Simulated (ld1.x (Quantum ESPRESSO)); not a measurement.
**A TM potential for I, from input to tests**

Aim: build the potential from the settings below, then test how well it stands in for the atom: other configurations, scattering, ghost states and the plane-wave cutoff that it needs.

Method: ld1.x (Quantum ESPRESSO) 7.5, PBE, scalar-relativistic.

## (1) Settings

The settings as typed:

```json
{"element": "iodine (I, Z = 53)", "type": "norm-conserving Troullier–Martins (Kleinman–Bylander form)", "frozen core": "[Kr] 4d10", "valence charge": "7", "reference configuration": "5s2 5p4 (charge +1)", "partial waves": "5p (bound): rc 2.10 bohr; 5d channel at 0.15 Ry: rc 1.80 bohr; 5s (bound): rc 1.75 bohr", "local potential": "the s channel", "core correction": "not asked for"}
```

The nodes and maxima of the atom's own shells, from an earlier all-electron run, set the scale for the radii.

All-electron outer shells of the reference configuration (PBE, scalar-relativistic, ld1.x):

```
shell  level (eV)  outermost node (bohr)  outermost maximum (bohr)
   4d      -59.81                   0.35                      0.78
   5s      -26.25                   0.88                      1.70
   5p      -15.35                   0.96                      1.97
   5d       -4.00                   1.17                      3.29
```

## (2) Generating the potential

Contents of I.in:

```
 &input
   title='I', zed=53., rel=1, dft='PBE', iswitch=3,
   config='[Kr] 4d10 5s2 5p4 5d-2',
   nld=3, rlderiv=2.30, eminld=-4.0, emaxld=5.0, deld=0.02
 /
 &inputp
   pseudotype=2, tm=.true., lloc=0,
   nlcc=.false.,
   file_pseudopw='I.UPF', file_wfcaegen='ae.wfc', file_wfcncgen='nc.wfc', file_beta='beta', file_chi='chi'
 /
3
5P  2  1   4.00   0.00  2.10  2.10  0.0
5D  3  2  -2.00   0.15  1.80  1.80  0.0
5S  1  0   2.00   0.00  1.75  1.75  0.0
 &test
   configts(1)='5s2 5p4'
 /
```

Launch:

```
$ ld1.x < I.in > I.out
```

Output in I.out (without the banner and most projector matrices):

```text
     Program LD1 v.7.5
     --------------------------- All-electron run ----------------------------

     I
     scalar relativistic calculation

     atomic number is 53.00
     dft =PBE   lsd =0 sic =0 latt =0  beta=0.20 tr2=1.0E-14
     Exchange-correlation= PBE
                           (   1   4   3   4   0   0   0)
     mesh =1247 r(mesh) =  99.95380 a.u. xmin = -7.00 dx = 0.01250
     1 Ry =  13.60569312 eV, c = 137.03599908

     n l     nl                  e(Ry)          e(Ha)          e(eV)
     1 0     1S 1( 2.00)     -2425.0703     -1212.5351    -32994.7618
     2 0     2S 1( 2.00)      -375.2779      -187.6390     -5105.9163
     2 1     2P 1( 6.00)      -336.8888      -168.4444     -4583.6050
     3 0     3S 1( 2.00)       -76.3066       -38.1533     -1038.2042
     3 1     3P 1( 6.00)       -63.8679       -31.9339      -868.9669
     4 0     4S 1( 2.00)       -13.9766        -6.9883      -190.1618
     4 1     4P 1( 6.00)       -10.0789        -5.0395      -137.1309
     3 2     3D 1(10.00)       -45.2447       -22.6223      -615.5849
     4 2     4D 1(10.00)        -4.3963        -2.1981       -59.8144
     5 0     5S 1( 2.00)        -1.9293        -0.9647       -26.2498
     5 1     5P 1( 4.00)        -1.1281        -0.5641       -15.3488

     final scf error:  4.3E-15 reached in  20 iterations

     Etot =  -14231.982320 Ry,   -7115.991160 Ha, -193635.983973 eV

     Ekin =   14939.122645 Ry,    7469.561323 Ha,  203257.118239 eV
     Encl =  -34400.976195 Ry,  -17200.488098 Ha, -468049.125243 eV
     Eh   =    5591.310074 Ry,    2795.655037 Ha,   76073.649018 eV
     Exc  =    -361.438844 Ry,    -180.719422 Ha,   -4917.625987 eV

     normalization and overlap integrals

     s(1S/1S) =  1.000000  <r> =   0.0272  <r2> =    0.0010  r(max) =   0.0175
     s(2S/2S) =  1.000000  <r> =   0.1172  <r2> =    0.0162  r(max) =   0.0995
     s(2P/2P) =  1.000000  <r> =   0.1025  <r2> =    0.0128  r(max) =   0.0794
     s(3S/3S) =  1.000000  <r> =   0.3141  <r2> =    0.1127  r(max) =   0.2843
     s(3P/3P) =  1.000000  <r> =   0.3121  <r2> =    0.1130  r(max) =   0.2807
     s(4S/4S) =  1.000000  <r> =   0.7399  <r2> =    0.6184  r(max) =   0.6820
     s(4P/4P) =  1.000000  <r> =   0.7919  <r2> =    0.7144  r(max) =   0.7169
     s(3D/3D) =  1.000000  <r> =   0.2886  <r2> =    0.0986  r(max) =   0.2327
     s(4D/4D) =  1.000000  <r> =   0.9202  <r2> =    0.9913  r(max) =   0.7825
     s(5S/5S) =  1.000000  <r> =   1.9215  <r2> =    4.1662  r(max) =   1.6984
     s(5P/5P) =  1.000000  <r> =   2.3237  <r2> =    6.1533  r(max) =   1.9733

     ------------------------ End of All-electron run ------------------------

     --------------------- Generating NC pseudopotential ---------------------

      Generating local pot.: lloc=0, matching radius rcloc =   1.7500

      Wfc   5P  rcut= 2.074  Using Troullier-Martins method

      Wfc   5D  rcut= 1.786  Using Troullier-Martins method

     ------------------- End of pseudopotential generation -------------------

     [... the all-electron block is printed once more ...]


     Computing logarithmic derivative in   2.30707
     Computing logarithmic derivative in   2.30707
     Computing the partial wave expansion
       no projector for channel:   0
     R is outside the sphere for l=    1 j= 0.00
     R is outside the sphere for l=    2 j= 0.00

     ---------------------- Testing the pseudopotential ----------------------

     I
     scalar relativistic calculation

     atomic number is 53.00   valence charge is  7.00
     dft =PBE   lsd =0 sic =0 latt =0  beta=0.20 tr2=1.0E-14
     mesh =1247 r(mesh) =  99.95380 xmin = -7.00 dx = 0.01250

     n l     nl             e AE (Ry)        e PS (Ry)    De AE-PS (Ry)
     1 0     5S   1( 2.00)       -1.92933       -1.92934        0.00001
     2 1     5P   1( 4.00)       -1.12812       -1.12812        0.00000

     eps = 6.2E-15  iter = 18

     Etot =  -14231.982320 Ry,   -7115.991160 Ha, -193635.983973 eV
     Etotps =   -22.031070 Ry,     -11.015535 Ha,    -299.747977 eV

     Ekin =       5.878768 Ry,       2.939384 Ha,      79.984718 eV
     Encl =     -39.365776 Ry,     -19.682888 Ha,    -535.598664 eV
     Ehrt =      14.765501 Ry,       7.382750 Ha,     200.894871 eV
     Ecxc =      -3.785977 Ry,      -1.892988 Ha,     -51.510837 eV
     Epseu=       0.476413 Ry,       0.238207 Ha,       6.481934 eV

     ---------------------- End of pseudopotential test ----------------------
```

Wall time 1.7 s (1 thread of Neoverse-N1, shared host). This counts the later configuration tests of the new file too.

All-electron and pseudo partial waves u(r) = r·R(r), from the program's wave files:

| r (bohr) | 5s AE | 5s PS |
| --- | --- | --- |
| 0.105 | -0.1335 | 0.0185 |
| 0.210 | 0.2693 | 0.0386 |
| 0.315 | 0.1394 | 0.0619 |
| 0.420 | -0.1956 | 0.0906 |
| 0.525 | -0.4029 | 0.1266 |
| 0.630 | -0.4163 | 0.1723 |
| 0.735 | -0.2872 | 0.2299 |
| 0.840 | -0.0861 | 0.3006 |
| 0.945 | 0.1320 | 0.3839 |
| 1.050 | 0.3342 | 0.4766 |
| 1.155 | 0.5043 | 0.5725 |
| 1.260 | 0.6368 | 0.6633 |
| 1.365 | 0.7324 | 0.7401 |
| 1.470 | 0.7951 | 0.7965 |
| 1.575 | 0.8298 | 0.8299 |
| 1.680 | 0.8415 | 0.8415 |
| 1.785 | 0.8350 | 0.8350 |
| 1.890 | 0.8144 | 0.8144 |
| 1.995 | 0.7835 | 0.7835 |
| 2.100 | 0.7453 | 0.7453 |
| 2.205 | 0.7022 | 0.7022 |
| 2.310 | 0.6564 | 0.6564 |
| 2.415 | 0.6094 | 0.6094 |
| 2.520 | 0.5624 | 0.5624 |
| 2.625 | 0.5164 | 0.5164 |
| 2.730 | 0.4720 | 0.4720 |

## (3) Configuration tests

Contents of I.test.in:

```
 &input
   title='I', zed=53., rel=1, dft='PBE', iswitch=2,
   config='[Kr] 4d10 5s2 5p4 5d-2'
 /
 &test
   file_pseudo='I.UPF', nconf=8,
   configts(1)='5s2 5p4',
   configts(2)='5s2 5p5',
   configts(3)='5s2 5p3',
   configts(4)='5s2 5p2',
   configts(5)='5s2 5p4.5',
   configts(6)='5s1 5p6',
   configts(7)='5s2 5p5.3',
   configts(8)='5s1 5p5'
 /
```

Launch:

```
$ ld1.x < I.test.in > I.test.out
```

I.test.out, the pseudopotential blocks:

```text
     ---------------------- Testing the pseudopotential ----------------------

     I
     scalar relativistic calculation

     atomic number is 53.00   valence charge is  7.00
     dft =PBE   lsd =0 sic =0 latt =0  beta=0.20 tr2=1.0E-14
     mesh =1247 r(mesh) =  99.95380 xmin = -7.00 dx = 0.01250

     n l     nl             e AE (Ry)        e PS (Ry)    De AE-PS (Ry)
     1 0     5S   1( 2.00)       -1.92933       -1.92934        0.00001
     2 1     5P   1( 4.00)       -1.12812       -1.12812        0.00000

     eps = 6.2E-15  iter = 18

     Etot =  -14231.982320 Ry,   -7115.991160 Ha, -193635.983973 eV
     Etotps =   -22.031070 Ry,     -11.015535 Ha,    -299.747977 eV

     Ekin =       5.878768 Ry,       2.939384 Ha,      79.984718 eV
     Encl =     -39.365776 Ry,     -19.682888 Ha,    -535.598664 eV
     Ehrt =      14.765501 Ry,       7.382750 Ha,     200.894871 eV
     Ecxc =      -3.785977 Ry,      -1.892988 Ha,     -51.510837 eV
     Epseu=       0.476413 Ry,       0.238207 Ha,       6.481934 eV

     ---------------------- End of pseudopotential test ----------------------

     ---------------------- Testing the pseudopotential ----------------------

     I
     [...]
     n l     nl             e AE (Ry)        e PS (Ry)    De AE-PS (Ry)
     1 0     5S   1( 2.00)       -1.27940       -1.27951        0.00010
     2 1     5P   1( 5.00)       -0.52079       -0.52069       -0.00011

     eps = 1.9E-15  iter = 14

     Etot =  -14232.800439 Ry,   -7116.400219 Ha, -193647.115053 eV
     Etotps =   -22.849330 Ry,     -11.424665 Ha,    -310.880978 eV
     dEtot_ae =      -0.818119 Ry
     dEtot_ps =      -0.818260 Ry,   Delta E=       0.000141 Ry

     [...]
     ---------------------- End of pseudopotential test ----------------------

     ---------------------- Testing the pseudopotential ----------------------

     I
     [...]
     n l     nl             e AE (Ry)        e PS (Ry)    De AE-PS (Ry)
     1 0     5S   1( 2.00)       -2.64620       -2.64637        0.00017
     2 1     5P   1( 3.00)       -1.79929       -1.79983        0.00053

     eps = 6.6E-15  iter = 15

     Etot =  -14230.523651 Ry,   -7115.261826 Ha, -193616.137782 eV
     Etotps =   -20.571768 Ry,     -10.285884 Ha,    -279.893165 eV
     dEtot_ae =       1.458668 Ry
     dEtot_ps =       1.459302 Ry,   Delta E=      -0.000634 Ry

     [...]
     ---------------------- End of pseudopotential test ----------------------

     ---------------------- Testing the pseudopotential ----------------------

     I
     [...]
     n l     nl             e AE (Ry)        e PS (Ry)    De AE-PS (Ry)
     1 0     5S   1( 2.00)       -3.41498       -3.41514        0.00016
     2 1     5P   1( 2.00)       -2.52054       -2.52163        0.00109

     eps = 7.7E-16  iter = 14

     Etot =  -14228.368071 Ry,   -7114.184035 Ha, -193586.809613 eV
     Etotps =   -18.414736 Ry,      -9.207368 Ha,    -250.545243 eV
     dEtot_ae =       3.614249 Ry
     dEtot_ps =       3.616334 Ry,   Delta E=      -0.002085 Ry

     [...]
     ---------------------- End of pseudopotential test ----------------------

     ---------------------- Testing the pseudopotential ----------------------

     I
     [...]
     n l     nl             e AE (Ry)        e PS (Ry)    De AE-PS (Ry)
     1 0     5S   1( 2.00)       -1.59469       -1.59471        0.00002
     2 1     5P   1( 4.50)       -0.81530       -0.81519       -0.00010

     eps = 7.2E-15  iter = 17

     Etot =  -14232.467336 Ry,   -7116.233668 Ha, -193642.582957 eV
     Etotps =   -22.516192 Ry,     -11.258096 Ha,    -306.348394 eV
     dEtot_ae =      -0.485016 Ry
     dEtot_ps =      -0.485122 Ry,   Delta E=       0.000105 Ry

     [...]
     ---------------------- End of pseudopotential test ----------------------

     ---------------------- Testing the pseudopotential ----------------------

     I
     [...]
     n l     nl             e AE (Ry)        e PS (Ry)    De AE-PS (Ry)
     1 0     5S   1( 1.00)       -1.33222       -1.33183       -0.00039
     2 1     5P   1( 6.00)       -0.55997       -0.55966       -0.00031

     eps = 3.5E-15  iter = 21

     Etot =  -14232.034993 Ry,   -7116.017496 Ha, -193636.700626 eV
     Etotps =   -22.083750 Ry,     -11.041875 Ha,    -300.464732 eV
     dEtot_ae =      -0.052673 Ry
     dEtot_ps =      -0.052680 Ry,   Delta E=       0.000007 Ry

     [...]
     ---------------------- End of pseudopotential test ----------------------

     ---------------------- Testing the pseudopotential ----------------------

     I
     [...]
     n l     nl             e AE (Ry)        e PS (Ry)    De AE-PS (Ry)
     1 0     5S   1( 2.00)       -1.10122       -1.10139        0.00018
     2 1     5P   1( 5.30)       -0.35438       -0.35431       -0.00007

     eps = 4.9E-15  iter = 16

     Etot =  -14232.931472 Ry,   -7116.465736 Ha, -193648.897846 eV
     Etotps =   -22.980369 Ry,     -11.490184 Ha,    -312.663845 eV
     dEtot_ae =      -0.949152 Ry
     dEtot_ps =      -0.949299 Ry,   Delta E=       0.000147 Ry

     [...]
     ---------------------- End of pseudopotential test ----------------------

     ---------------------- Testing the pseudopotential ----------------------

     I
     [...]
     n l     nl             e AE (Ry)        e PS (Ry)    De AE-PS (Ry)
     1 0     5S   1( 1.00)       -1.98438       -1.98350       -0.00087
     2 1     5P   1( 5.00)       -1.17158       -1.17117       -0.00041

     eps = 7.6E-15  iter = 19

     Etot =  -14231.175313 Ry,   -7115.587657 Ha, -193625.004094 eV
     Etotps =   -21.224235 Ry,     -10.612118 Ha,    -288.770431 eV
     dEtot_ae =       0.807006 Ry
     dEtot_ps =       0.806835 Ry,   Delta E=       0.000171 Ry

     [...]
     ---------------------- End of pseudopotential test ----------------------
```

Energies count from the reference configuration 5s2 5p4; the error is all-electron less pseudo.

```csv
valence configuration,charge,ΔE all-electron (eV),error AE − PS (meV)
5s2 5p5,0,-11.131,+1.9
5s2 5p3,+2,19.846,-8.6
5s2 5p2,+3,49.174,-28
5s2 5p4.5,+0.5,-6.599,+1.4
5s1 5p6,0,-0.717,+0.1
5s2 5p5.3,-0.3,-12.914,+2.0
5s1 5p5,+1,10.980,+2.3
```

## (4) Does it scatter like the atom?

Taken from the files of the generation run. The phase is arctan(r·u′/u) with u = r·R, unwrapped, with energies in Ry. A pole is an energy at which the radial function vanishes at the test radius. The pseudo phase is shifted by a multiple of π to meet the all-electron one at the reference energy. Levels narrower than the energy grid can be missing from the poles. The last column is the largest difference on the grid between −1 and +1 Ry.

| channel | radius (bohr) | reference (Ry) | poles AE | poles PS | window around the reference with phases within 0.05 rad (Ry) | largest difference near zero (rad) |
| --- | --- | --- | --- | --- | --- | --- |
| s | 2.31 | -1.93 | -0.36 | -0.39 | below 2.3 | 0.010 |
| p | 2.31 | -1.13 | 1.22 | 1.15 | below 3.8 | 0.005 |
| d | 2.31 | 0.15 | 3.95 | 3.53 | -3.9 to 5.0 | 0.015 |

Phases (rad) along the scan:

| E (Ry) | d AE | d PS | s AE | s PS |
| --- | --- | --- | --- | --- |
| -4.00 | 1.391 | 1.336 | 1.191 | 1.189 |
| -3.52 | 1.347 | 1.319 | 1.092 | 1.090 |
| -3.04 | 1.316 | 1.297 | 0.886 | 0.882 |
| -2.56 | 1.285 | 1.269 | 0.298 | 0.294 |
| -2.08 | 1.245 | 1.233 | -0.782 | -0.783 |
| -1.60 | 1.192 | 1.181 | -1.260 | -1.261 |
| -1.12 | 1.112 | 1.104 | -1.440 | -1.442 |
| -0.64 | 0.980 | 0.974 | -1.533 | -1.536 |
| -0.16 | 0.723 | 0.722 | -1.594 | -1.598 |
| 0.32 | 0.172 | 0.171 | -1.640 | -1.647 |
| 0.80 | -0.599 | -0.614 | -1.681 | -1.691 |
| 1.28 | -1.055 | -1.077 | -1.720 | -1.736 |
| 1.76 | -1.269 | -1.293 | -1.764 | -1.789 |
| 2.24 | -1.386 | -1.410 | -1.816 | -1.859 |
| 2.72 | -1.459 | -1.485 | -1.885 | -1.969 |
| 3.20 | -1.511 | -1.540 | -1.991 | -2.177 |
| 3.68 | -1.551 | -1.583 | -2.176 | -2.678 |
| 4.16 | -1.585 | -1.622 | -2.558 | -3.609 |
| 4.64 | -1.615 | -1.659 | -3.290 | -4.162 |

## (5) Plane-wave convergence, by spherical Bessel functions

This step uses the generator's waves and projectors in a separate script. Basis: spherical Bessel functions vanishing at 20 bohr, q² up to the cutoff; potential fixed at the reference.

All-electron valence levels (Ry): 5p -1.1281, 5s -1.9293. The lowest levels of each channel (Ry) by cutoff; the last column sums, over occupied levels, occupation times the distance from the level at 400 Ry. A positive value at high cutoff is not a bound level.

| cutoff (Ry) | p #1 | d #1 | s #1 | f #1 | Σ f·Δε (mRy) |
| --- | --- | --- | --- | --- | --- |
| 8 | -1.0931 | -0.4200 | -1.8394 | -0.0547 | 319.8 |
| 15 | -1.1242 | -0.4297 | -1.9143 | -0.0547 | 45.6 |
| 25 | -1.1272 | -0.5897 | -1.9198 | -0.0547 | 22.6 |
| 35 | -1.1279 | -3.8288 | -1.9280 | -0.0547 | 3.6 |
| 50 | -1.1281 | -11.2227 | -1.9289 | -0.0547 | 1.0 |
| 55 | -1.1281 | -11.9897 | -1.9290 | -0.0547 | 0.8 |
| 70 | -1.1281 | -13.1509 | -1.9293 | -0.0547 | 0.1 |
| 400 | -1.1281 | -14.0242 | -1.9293 | -0.0547 | 0.0 |

The sum stays within 10 mRy from 35 Ry and within 1 mRy from 55 Ry. The sum leaves out empty levels, which can need more. Ghost test: ghost state, bound below the all-electron valence or empty levels of the same l: d at -190.8 eV.

## (6) Summary of results

```
                                                quantity                 value
               cutoffs for 10 and 1 mRy, occupied levels       35 Ry and 55 Ry
                                            bound ghosts       d at -190.81 eV
                            largest test error (AE − PS)  -28 meV, for 5s2 5p2
largest phase difference near zero energy, channels read             0.015 rad
```

A bound ghost (d) makes it unfit for use: electrons can fall into a state that the atom doesn't have. By total energies transferability is fair: the largest error is 28 meV on 49.2 eV, for 5s2 5p2. That test lies far up in energy; among those under 40 eV, nearer to bonding, the largest error is 8.6 meV. By its cutoff, 35 Ry for the looser tolerance, it is soft on the atom at that tolerance. The slowest occupied level is 5s: taken alone it needs 40 Ry to come within 1 mRy, against 21 Ry for 5p. Near zero energy the phases of the channels with partial waves agree within 0.015 rad.
